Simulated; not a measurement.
# Mg3SeO: from a guess to a relaxed structure

Aim: relax a trial structure of Mg3SeO and see where it ends.

Program: an electronic-structure code. Level of theory: DFT PBE, scalar-relativistic, plane waves, PAW. These are calculated values, not measurements.

## (1) Starting point

Symmetry: P6_3/mmc, No. 194, hexagonal system. Conventional cell: a = 6.137 Å, b = 6.137 Å, c = 5.262 Å, α = 90.00°, β = 90.00°, γ = 120.00°. Mg (site symmetry mm2) has 2 Se at 2.16 Å and 8 Mg at 2.97 to 3.17 Å and 4 O at 3.07 to 3.20 Å in its first shell of neighbours. Se (site symmetry -3m) has 6 Mg at 2.16 Å in its first shell of neighbours. O (site symmetry -6m2) is surrounded by 12 Mg at 3.07 to 3.20 Å.

As a file:

```
Mg Se O
1.0
     6.13742    0.00000    0.00000
    -3.06871    5.31516    0.00000
     0.00000    0.00000    5.26177
Mg Se O
6 2 2
Direct
  0.83863 0.67726 0.75000
  0.83863 0.16137 0.75000
  0.16137 0.32274 0.25000
  0.32274 0.16137 0.75000
  0.67726 0.83863 0.25000
  0.16137 0.83863 0.25000
  0.00000 0.00000 0.00000
  0.00000 0.00000 0.50000
  0.33333 0.66667 0.75000
  0.66667 0.33333 0.25000
```

A structure generator made this guess: species swapped into a database cell of CsTiBr3 (P6_3/mmc, No. 194), with O on the Cs sites, Se on the Ti sites and Mg on the Br sites. Lengths come from tabulated atomic sizes and are only a guess.

## (2) A first look at the guess

Input file input.yaml:

```yaml
crystal:
  lattice:
    - [6.1374176, 0.0, 0.0]
    - [-3.0687088, 5.31515955, 0.0]
    - [0.0, 0.0, 5.26176971]
  atoms:
    - { symbol: Mg, position: [0.83863215, 0.6772643, 0.75] }
    - { symbol: Mg, position: [0.83863215, 0.16136785, 0.75] }
    - { symbol: Mg, position: [0.16136785, 0.3227357, 0.25] }
    - { symbol: Mg, position: [0.3227357, 0.16136785, 0.75] }
    - { symbol: Mg, position: [0.6772643, 0.83863215, 0.25] }
    - { symbol: Mg, position: [0.16136785, 0.83863215, 0.25] }
    - { symbol: Se, position: [0.0, 0.0, 0.0] }
    - { symbol: Se, position: [0.0, 0.0, 0.5] }
    - { symbol: O, position: [0.33333333, 0.66666667, 0.75] }
    - { symbol: O, position: [0.66666667, 0.33333333, 0.25] }
basis:
  ecutwfc: 420
kpoints:
  mp_grid: { grid: [3, 3, 4] }
hamiltonian:
  xc: pbe
scf:
  occupations: { method: gaussian, width: 0.1 }
  lower_state_search: "off"
output:
  forces: true
  stress: true
  eigenvalues: true
```

Started as:

```
> dft run input.yaml --threads 1 --pin off --max-ram 2560MiB --backend cpu --events-out ev --progress --plain --runs-dir out
```

The program printed, shortened:

```text
[...]
SCF converged after 8 iterations
Free energy (F): -23600.744325 eV
[...]
E sigma→0 (E₀):  -23600.737681 eV
Entropy (-TS):   -0.013287 eV (-1.329 meV/atom)
Fermi energy:    8.696010 eV
[...]
--- Forces (eV/Å), atoms counted from 1 ---
  atom   1  Mg     0.00000000    -8.07056617     0.00000000
  atom   2  Mg    -6.98931533     4.03528309     0.00000000
  atom   3  Mg     0.00000000     8.07056617     0.00000000
  atom   4  Mg     6.98931533     4.03528309     0.00000000
  atom   5  Mg    -6.98931533    -4.03528309     0.00000000
  atom   6  Mg     6.98931533    -4.03528309     0.00000000
  atom   7  Se    -0.00000000    -0.00000000    -0.00000000
  atom   8  Se    -0.00000000    -0.00000000     0.00000000
[...]
--- Stress (GPa, compression-positive) ---
       22.456768       0.000000       0.000000
        0.000000      22.456768       0.000000
        0.000000       0.000000      64.283153
  P = ⅓ Tr σ = 36.3989 GPa (363.989 kbar)
--- Band table (eV; the first three rows and the last of 9) ---
[...]
```

Wall time 11 s (1 thread of Intel Xeon at 2.50GHz (Skylake/Cascade Lake), shared host); peak memory 0.46 GiB.

Read-out: pressure 36.4 GPa, largest force 8.07 eV/Å, gap on this mesh none (metal). A guess like this is first relaxed loosely on the coarse mesh.

## (3) Spin check on a coarse mesh

input.yaml: that of step 2 with these lines changed.

```diff
@@ -14,4 +14,4 @@
     - { symbol: Se, position: [0.0, 0.0, 0.5] }
-    - { symbol: O, position: [0.33333333, 0.66666667, 0.75] }
-    - { symbol: O, position: [0.66666667, 0.33333333, 0.25] }
+    - { symbol: O, position: [0.33333333, 0.66666667, 0.75], spin: 1.0 }
+    - { symbol: O, position: [0.66666667, 0.33333333, 0.25], spin: 1.0 }
 basis:
@@ -29 +29,4 @@
   eigenvalues: true
+  populations: true
+magnetization:
+  spin_polarized: true
```

Started as:

```
> dft run input.yaml --threads 1 --pin off --max-ram 2560MiB --backend cpu --events-out ev --progress --plain --runs-dir out
```

The program printed, shortened:

```text
[...]
SCF converged after 18 iterations
Magnetization: -0.0000 μB (52.0000 up, 52.0000 down)
Absolute magnetization: 0.0000 μB (∫|ρ↑−ρ↓|, with the PAW one-centre terms)
Spin contamination: 0.0000 ħ² per cell (⟨S²⟩ above its minimum at these occupations)
[...]
Free energy (F): -23600.744325 eV
[...]
E sigma→0 (E₀):  -23600.737680 eV
Entropy (-TS):   -0.013289 eV (-1.329 meV/atom)
Fermi energy:    8.696040 eV
[...]
--- Löwdin populations: 10 sites ---
  site symbol       q [e]    m [muB]
     0     Mg      8.8470    -0.0000
     1     Mg      8.8470    -0.0000
     2     Mg      8.8470    -0.0000
     3     Mg      8.8470    -0.0000
     4     Mg      8.8470    -0.0000
     5     Mg      8.8470    -0.0000
     6     Se     17.5013     0.0000
     7     Se     17.5013     0.0000
     8      O      7.1089    -0.0000
     9      O      7.1089    -0.0000
  spilling = 0.016321 (of n_electrons = 104.000000)
```

Run time: 45 s. Hardware: 1 thread of Intel Xeon at 2.50GHz (Skylake/Cascade Lake), shared host; peak memory 0.55 GiB.

By site:

```tsv
atom	Löwdin electrons
Mg1	8.85
Mg2	8.85
Mg3	8.85
Mg4	8.85
Mg5	8.85
Mg6	8.85
Se7	17.50
Se8	17.50
O9	7.11
O10	7.11
```

The Löwdin counts miss 1.70 of the 104 electrons, which the atomic orbitals do not span, so they are no charges.

The same cell is solved with trial moments on O. The largest site moment that stays is 0.00 μB and the cell's total 0.00 μB. The workflow keeps spin only above 0.25 μB on a site, so the next run goes without spin.

## (4) Rough relaxation on the coarse mesh

input.yaml: that of step 3 with these lines changed.

```diff
@@ -14,4 +14,4 @@
     - { symbol: Se, position: [0.0, 0.0, 0.5] }
-    - { symbol: O, position: [0.33333333, 0.66666667, 0.75], spin: 1.0 }
-    - { symbol: O, position: [0.66666667, 0.33333333, 0.25], spin: 1.0 }
+    - { symbol: O, position: [0.33333333, 0.66666667, 0.75] }
+    - { symbol: O, position: [0.66666667, 0.33333333, 0.25] }
 basis:
@@ -29,4 +29,6 @@
   eigenvalues: true
-  populations: true
-magnetization:
-  spin_polarized: true
+relax:
+  adjacent_minimum: "off"
+  f_tol: 0.04
+  max_steps: 70
+  cell: { stress_tol: 0.4 }
```

Started as:

```
> dft run input.yaml --threads 1 --pin off --max-ram 2560MiB --backend cpu --events-out ev --progress --plain --runs-dir out
```

The program printed:

```text
Warning: RAYON_NUM_THREADS=1 ignored (pool sized by the plan → 1); use --threads N
Engine: dft, x86_64-unknown-linux-gnu
Pseudopotentials: kind: paw
Pseudopotential: Mg, paw, valence charge 10, recommended cutoff 420 eV (normal), Mg.paw
Pseudopotential: Se, paw, valence charge 16, recommended cutoff 420 eV (normal), Se.paw
Pseudopotential: O, paw, valence charge 6, recommended cutoff 420 eV (normal), O.paw
Functional definition: PBE
  parameter kappa = 0.804
  parameter beta = 0.06672455060314922
  exchange = pbe_x(kappa = kappa, mu = beta*pi^2/3)
  correlation = pbe_c(beta = beta)
Crystal: 10 atoms, lattice volume = 171.646 Å³
Basis set: ecut = 420 eV, 3359 PW (Γ), exchange–correlation on 90×90×72 points (8 copies of the dense FFT grid, shifted against one another)
Bands: 63, of which v1, the nominal top of the filled ones, is band 52 counted from 1 (51 counted from 0)
Symmetry: 24 space group operations
Space group: P63/mmc (ITA 194), of the structure as read, at distance tolerance 5.6e-5 Å
k-points: 9 of 36
Non-local potential: Mg, projectors of the file, l = 0: 3, l = 1: 2, l = 2: 1
Non-local potential: Se, projectors of the file, l = 0: 2, l = 1: 2, l = 2: 3, l = 3: 1
Non-local potential: O, projectors of the file, l = 0: 2, l = 1: 2, l = 2: 1
PAW form: soft (Blöchl's): semilocal exchange-correlation on the pseudo side does not see the compensation charge
PAW one-centre angular grid: Mg, 110 points (default); XC on 64 Gauss nodes
PAW one-centre angular grid: Se, 590 points (default); XC on 64 Gauss nodes
PAW one-centre angular grid: O, 110 points (default); XC on 64 Gauss nodes
Initial density: superposition of atomic densities (neutral atoms: chi_scale 0, normalization atom), corrected by the library's trained network
Initial wavefunctions: pseudopotential atomic-orbital guess
Functional: x = pbe(κ = 0.804, μ = 0.2195149727645171), c = pbe(β = 0.06672455060314922)
SCF iter   1: F=—  HF=-23600.847479 eV  |F-HF|=—  |Δ(HF+E_count)|=         —  Δρ=1.54e-2  dr2=5.48e-1  ethr=1.77e-3  ⟨swp⟩=7.2  Hψ=2520  notcnv=0
preconditioner: auto → Resta (q_TF=auto, 2.510 Å⁻¹)  ε∞=5.6  [insulator: Δε(μ)=0.123 eV  Ē_g=6.981 eV  σ=0.100 eV  W_gap=0.54  n_scr=46 (ndim 8)  ℏωp=15.0 eV  f_vac=0.000  D(μ)=2.39/eV (n_scr^D=8)  ε∞_Penn≈5.6]
SCF iter   2: F=—  HF=-23600.778756 eV  |F-HF|=—  |Δ(HF+E_count)|=   6.87e-2  Δρ=7.96e-3  dr2=1.67e-1  ethr=5.27e-4  ⟨swp⟩=1.9  Hψ=696  notcnv=0  defer=20
preconditioner: auto → Kerker (q_TF=auto, 2.510 Å⁻¹)  [metal: Δε(μ)=0.098 eV  Ē_g=6.991 eV  σ=0.100 eV  W_gap=0.46  n_scr=46 (ndim 8)  ℏωp=15.0 eV  f_vac=0.000  D(μ)=2.54/eV (n_scr^D=8)]
SCF iter   3: F=—  HF=-23600.745391 eV  |F-HF|=—  |Δ(HF+E_count)|=   3.34e-2  Δρ=9.49e-4  dr2=2.99e-3  ethr=1.60e-4  ⟨swp⟩=2.0  Hψ=706  notcnv=0  defer=20
SCF iter   4: F=—  HF=-23600.744474 eV  |F-HF|=—  |Δ(HF+E_count)|=   9.17e-4  Δρ=5.30e-4  dr2=7.83e-4  ethr=2.88e-6  ⟨swp⟩=2.1  Hψ=1058  notcnv=0  defer=37
SCF iter   5: F=—  HF=-23600.744230 eV  |F-HF|=—  |Δ(HF+E_count)|=   2.44e-4  Δρ=1.67e-4  dr2=6.05e-5  ethr=7.52e-7  ⟨swp⟩=2.0  Hψ=941  notcnv=0  defer=37
SCF iter   6: F=—  HF=-23600.744324 eV  |F-HF|=—  |Δ(HF+E_count)|=   9.42e-5  Δρ=5.10e-5  dr2=5.32e-6  ethr=5.82e-8  ⟨swp⟩=2.0  Hψ=689  notcnv=0  defer=37
SCF iter   7: F=—  HF=-23600.744325 eV  |F-HF|=—  |Δ(HF+E_count)|=   9.88e-7  Δρ=1.03e-5  dr2=2.61e-7  ethr=5.11e-9  ⟨swp⟩=2.0  Hψ=684  notcnv=0  defer=37
SCF iter   8: F=-23600.744325 eV  HF=-23600.744325 eV  |F-HF|=2.33e-8  |Δ(HF+E_count)|=   1.71e-8  Δρ=3.14e-6  dr2=4.57e-8  ethr=9.62e-11  ⟨swp⟩=9.9  Hψ=2424  notcnv=0
SCF 1 converged in 8 iterations: F = -23600.744325 eV  dr2 = 4.57e-8
relax step   1: F+E_penalty+E_count = -23600.74432487 eV  Δ(F+E_penalty+E_count) = +0.000e0 eV  max|allowed force component| = 8.071e0 eV/Å  Δτ_max = 0.0000 Å  P = +36.399 GPa  Ω = 171.646 Å³  (8 SCF iters, dr2 threshold 1.00e-7 eV, accepted)
[... from here on, the SCF cycles and remarks between the steps are left out ...]
relax step   2: F+E_penalty+E_count = -23608.24347980 eV  Δ(F+E_penalty+E_count) = -7.499e0 eV  max|allowed force component| = 4.163e0 eV/Å  Δτ_max = 0.1317 Å  P = +19.363 GPa  Ω = 180.279 Å³  energy of the carried Pulay correction = -7.952e-3 eV  (8 SCF iters, dr2 threshold 1.00e-6 eV, accepted)
relax step   3: F+E_penalty+E_count = -23611.45790518 eV  Δ(F+E_penalty+E_count) = -3.214e0 eV  max|allowed force component| = 1.725e0 eV/Å  Δτ_max = 0.0875 Å  P = +10.600 GPa  Ω = 188.433 Å³  energy of the carried Pulay correction = -1.511e-2 eV  (7 SCF iters, dr2 threshold 1.00e-6 eV, accepted)
relax step   4: F+E_penalty+E_count = -23612.74846337 eV  Δ(F+E_penalty+E_count) = -1.291e0 eV  max|allowed force component| = 5.436e-1 eV/Å  Δτ_max = 0.0351 Å  P = +5.747 GPa  Ω = 196.474 Å³  energy of the carried Pulay correction = -2.187e-2 eV  (6 SCF iters, dr2 threshold 1.00e-6 eV, accepted)
relax step   5: F+E_penalty+E_count = -23613.40277878 eV  Δ(F+E_penalty+E_count) = -6.543e-1 eV  max|allowed force component| = 1.144e-1 eV/Å  Δτ_max = 0.0017 Å  P = +2.555 GPa  Ω = 203.535 Å³  energy of the carried Pulay correction = -2.756e-2 eV  (7 SCF iters, dr2 threshold 1.00e-6 eV, accepted)
relax step   6: F+E_penalty+E_count = -23613.78781897 eV  Δ(F+E_penalty+E_count) = -3.850e-1 eV  max|allowed force component| = 4.250e-2 eV/Å  Δτ_max = 0.0113 Å  P = +0.486 GPa  Ω = 207.744 Å³  energy of the carried Pulay correction = -3.086e-2 eV  (7 SCF iters, dr2 threshold 1.00e-6 eV, accepted)
relax step   7: F+E_penalty+E_count = -23613.98550900 eV  Δ(F+E_penalty+E_count) = -1.977e-1 eV  max|allowed force component| = 6.790e-2 eV/Å  Δτ_max = 0.0185 Å  P = -0.638 GPa  Ω = 208.018 Å³  energy of the carried Pulay correction = -3.107e-2 eV  (6 SCF iters, dr2 threshold 1.00e-6 eV, accepted)
relax step   8: F+E_penalty+E_count = -23614.01562993 eV  Δ(F+E_penalty+E_count) = -3.012e-2 eV  max|allowed force component| = 4.337e-2 eV/Å  Δτ_max = 0.0098 Å  P = -0.427 GPa  Ω = 205.511 Å³  energy of the carried Pulay correction = -2.912e-2 eV  (6 SCF iters, dr2 threshold 1.00e-6 eV, accepted)
relax step   9: F+E_penalty+E_count = -23614.01836433 eV  Δ(F+E_penalty+E_count) = -2.734e-3 eV  max|allowed force component| = 1.357e-2 eV/Å  Δτ_max = 0.0017 Å  P = +0.219 GPa  Ω = 203.734 Å³  energy of the carried Pulay correction = -2.772e-2 eV  (6 SCF iters, dr2 threshold 9.18e-7 eV, accepted)
relax step  10: F+E_penalty+E_count = -23614.69544377 eV  Δ(F+E_penalty+E_count) = -6.771e-1 eV  max|allowed force component| = 7.897e-3 eV/Å  Δτ_max = 0.0000 Å  P = +3.211 GPa  Ω = 203.734 Å³  stress off target by 8.03e0 GPa  SCF on the basis re-selected at this cell (its energy is not comparable with the rows above)  (8 SCF iters)
relax step  11: F+E_penalty+E_count = -23615.00194977 eV  Δ(F+E_penalty+E_count) = -3.065e-1 eV  max|allowed force component| = 1.957e-1 eV/Å  Δτ_max = 0.0266 Å  P = +2.195 GPa  Ω = 207.410 Å³  energy of the carried Pulay correction = -3.567e-3 eV  (7 SCF iters, dr2 threshold 1.00e-6 eV, accepted)
relax step  12: F+E_penalty+E_count = -23615.20962894 eV  Δ(F+E_penalty+E_count) = -2.077e-1 eV  max|allowed force component| = 1.595e-1 eV/Å  Δτ_max = 0.0007 Å  P = +1.108 GPa  Ω = 210.983 Å³  energy of the carried Pulay correction = -7.487e-3 eV  (6 SCF iters, dr2 threshold 1.00e-6 eV, accepted)
relax step  13: F+E_penalty+E_count = -23615.31760028 eV  Δ(F+E_penalty+E_count) = -1.080e-1 eV  max|allowed force component| = 1.216e-1 eV/Å  Δτ_max = 0.0279 Å  P = +0.291 GPa  Ω = 214.375 Å³  energy of the carried Pulay correction = -1.168e-2 eV  (6 SCF iters, dr2 threshold 1.00e-6 eV, accepted)
relax step  14: F+E_penalty+E_count = -23615.34123121 eV  Δ(F+E_penalty+E_count) = -2.363e-2 eV  max|allowed force component| = 1.784e-2 eV/Å  Δτ_max = 0.0051 Å  P = +0.102 GPa  Ω = 214.710 Å³  energy of the carried Pulay correction = -1.252e-2 eV  (6 SCF iters, dr2 threshold 1.00e-6 eV, accepted)
relax step  15: F+E_penalty+E_count = -23615.40798932 eV  Δ(F+E_penalty+E_count) = -6.676e-2 eV  max|allowed force component| = 1.647e-2 eV/Å  Δτ_max = 0.0000 Å  P = +0.406 GPa  Ω = 214.710 Å³  stress off target by 9.72e-1 GPa  SCF on the basis re-selected at this cell (its energy is not comparable with the rows above)  (7 SCF iters)
relax step  16: F+E_penalty+E_count = -23615.41590076 eV  Δ(F+E_penalty+E_count) = -7.911e-3 eV  max|allowed force component| = 9.389e-4 eV/Å  Δτ_max = 0.0041 Å  P = +0.095 GPa  Ω = 216.242 Å³  energy of the carried Pulay correction = -1.461e-3 eV  (5 SCF iters, dr2 threshold 1.00e-6 eV, accepted)
relax step  17: F+E_penalty+E_count = -23615.41739214 eV  Δ(F+E_penalty+E_count) = -1.491e-3 eV  max|allowed force component| = 9.383e-4 eV/Å  Δτ_max = 0.0000 Å  P = +0.100 GPa  Ω = 216.242 Å³  stress off target by 2.31e-1 GPa  SCF on the basis re-selected at this cell (its energy is not comparable with the rows above)  (6 SCF iters)
basis re-selected at this cell: Δ(F+E_penalty+E_count) = -1.491e-3 eV, ΔP = +0.005 GPa vs the last step (what re-selecting the basis moved, of the pressure what is left beyond the Pulay correction that the steps carried, after the strain that the cell walked since its last selection, with what the two solves' SCF thresholds leave and, on support functions, any second-order correction that the steps lacked; it is no measure of the basis error at this ecutwfc). This SCF's stress stands 2.31e-1 GPa from its target on what of the cell is left free (relax.cell.stress_tol is 4.00e-1 GPa) and its largest allowed force component is 9.38e-4 eV/Å (relax.f_tol is 4.00e-2 eV/Å): within both
SCF converged after 6 iterations
Free energy (F): -23615.417392 eV
Harris-Foulkes:  -23615.417392 eV  (|F-HF|=6.04e-10)
Internal energy: -23615.417392 eV  (E = F + TS)
E sigma→0 (E₀):  -23615.417392 eV
Fermi energy:    5.408176 eV
--- Per-component energies (eV) ---
  E_band       = -3074.538907
  E_kinetic    = 1032.755518
  E_local      = -16779.965820  (includes V_loc(G=0)·N_el)
  E_nonlocal   = -522.906488
  E_hartree    = 6799.910192
  E_xc         = -528.753746
  E_vxc        = -607.316283  (∫ρ·V_xc dr)
  E_paw        = -5889.654790  (= ΣΔE_a)
  E_vpaw       = 203.069473  (= ΣTr[D̂ρ^β])
  E_aug_tail   = 0.003404  (compensation charges beyond the density's cutoff)
  E_ewald      = -7726.805663
  E_smearing   = -0.000000  (= −TS)
  E_closure    = 0.000000  (closes the sum)
  Σ components = -23615.417392   (vs F -23615.417392, Δ=0.00e0)
--- Forces (eV/Å), atoms counted from 1 ---
  atom   1  Mg    -0.00000000    -0.00093831     0.00000000
  atom   2  Mg    -0.00081260     0.00046916     0.00000000
  atom   3  Mg     0.00000000     0.00093831    -0.00000000
  atom   4  Mg     0.00081260     0.00046916     0.00000000
  atom   5  Mg    -0.00081260    -0.00046916    -0.00000000
  atom   6  Mg     0.00081260    -0.00046916    -0.00000000
  atom   7  Se    -0.00000000     0.00000000     0.00000000
  atom   8  Se    -0.00000000    -0.00000000     0.00000000
  atom   9  O      0.00000000     0.00000000     0.00000000
  atom  10  O      0.00000000    -0.00000000    -0.00000000
  max |Σ_I F_I| component: 5.88e-17 eV/Å
--- Stress (GPa, compression-positive) ---
        0.033993      -0.000000       0.000000
        0.000000       0.033993      -0.000000
        0.000000      -0.000000       0.230828
  P = ⅓ Tr σ = 0.0996 GPa (0.996 kbar)
--- Band table (eV; the first three rows and the last of 9) ---
  k-point 0: bands = ["-71.0180", "-71.0180", "-71.0072", "-71.0072", "-71.0072", "-71.0072", "-42.9204", "-42.9199", "-42.8987", "-42.8987", "-42.8987", "-42.8987", "-42.8172", "-42.8172", "-42.8171", "-42.8171", "-37.8280", "-37.8280", "-37.7839", "-37.7830", "-37.7802", "-37.7802", "-37.7801", "-37.7801", "-37.7715", "-37.7715", "-37.7708", "-37.7708", "-37.7294", "-37.7294", "-37.7219", "-37.7219", "-37.7218", "-37.7218", "-10.1821", "-10.1306", "-8.7995", "-8.4106", "-1.6518", "1.1316", "1.1316", "1.3873", "1.9236", "1.9236", "2.4685", "3.2041", "3.2041", "3.6572", "3.6572", "3.7423", "4.0047", "4.7230", "6.0697", "6.8626", "6.8626", "7.5336", "9.1477", "9.1477", "9.5763", "9.6089", "9.6089", "9.6935", "9.6935"]
[... 3 lines left out ...]
--- Relaxed structure (14 steps of the walk, 14 accepted, 3 SCFs on fresh bases) ---
  F+E_penalty+E_count = -23615.41739214 eV   max|allowed force component| = 9.383e-4 eV/Å   (the final SCF, on the basis selected at the relaxed cell)
  cell:  # Å, volume = 216.2422 Å³
    - [5.608015256797427, 5.671748347955038e-34, 0.0]
    - [-2.8040076283987134, 4.856683677197284, 0.0]
    - [0.0, 0.0, 7.939469749055121]
  atoms:
    - { symbol: Mg, position: [0.8243625994146124, 0.6487251988292249, 0.7499999999999999] }
    - { symbol: Mg, position: [0.8243625994146125, 0.17563740058538752, 0.7499999999999999] }
    - { symbol: Mg, position: [0.17563740058538752, 0.35127480117077503, 0.24999999999999997] }
    - { symbol: Mg, position: [0.35127480117077503, 0.17563740058538752, 0.7499999999999999] }
    - { symbol: Mg, position: [0.6487251988292249, 0.8243625994146123, 0.24999999999999997] }
    - { symbol: Mg, position: [0.1756374005853875, 0.8243625994146123, 0.24999999999999997] }
    - { symbol: Se, position: [9.54969754650867e-19, 5.956303498168728e-19, 2.5164097057494073e-35] }
    - { symbol: Se, position: [9.549697546508668e-19, 5.956303498168724e-19, 0.49999999999999994] }
    - { symbol: O, position: [0.3333333333333333, 0.6666666666666666, 0.7499999999999999] }
    - { symbol: O, position: [0.6666666666666665, 0.3333333333333333, 0.24999999999999997] }
```

Run time: 4 min. Hardware: 1 thread of Intel Xeon at 2.50GHz (Skylake/Cascade Lake), shared host; peak memory 0.52 GiB.

Relaxation path:

```
step  E - E(step 1) (eV/cell)  largest force component (eV/Å)  pressure (GPa)  volume (Å³)
   1                   0.0000                          8.0706           36.40       171.65
   2                  -7.4992                          4.1635           19.36       180.28
   3                 -10.7136                          1.7253           10.60       188.43
   4                 -12.0041                          0.5436            5.75       196.47
   5                 -12.6585                          0.1144            2.55       203.53
   6                 -13.0435                          0.0425            0.49       207.74
   7                 -13.2412                          0.0679           -0.64       208.02
   8                 -13.2713                          0.0434           -0.43       205.51
   9                 -13.2740                          0.0136            0.22       203.73
  10                 -13.9511                          0.0079            3.21       203.73
  11                 -14.2576                          0.1957            2.19       207.41
  12                 -14.4653                          0.1595            1.11       210.98
  13                 -14.5733                          0.1216            0.29       214.38
  14                 -14.5969                          0.0178            0.10       214.71
  15                 -14.6637                          0.0165            0.41       214.71
  16                 -14.6716                          0.0009            0.09       216.24
  17                 -14.6731                          0.0009            0.10       216.24
```

Step 1 is the start. Steps 10, 15, 17 each repeat the geometry before them on a plane-wave basis chosen anew, so the energy can jump there without any move.

|  | before | after | change |
| --- | --- | --- | --- |
| a (Å) | 6.137 | 5.608 | -8.6 % |
| b (Å) | 6.137 | 5.608 | -8.6 % |
| c (Å) | 5.262 | 7.939 | +50.9 % |
| volume (Å³/atom) | 17.16 | 21.62 | +26.0 % |
| shortest distance (Å) | 2.162 | 2.617 | +21.1 % |
| space group (0.01 Å) | P6_3/mmc | P6_3/mmc | same |

The run keeps the 24 symmetry operations of the start, so it could not have lowered the symmetry.

[end of part 1 of 4]
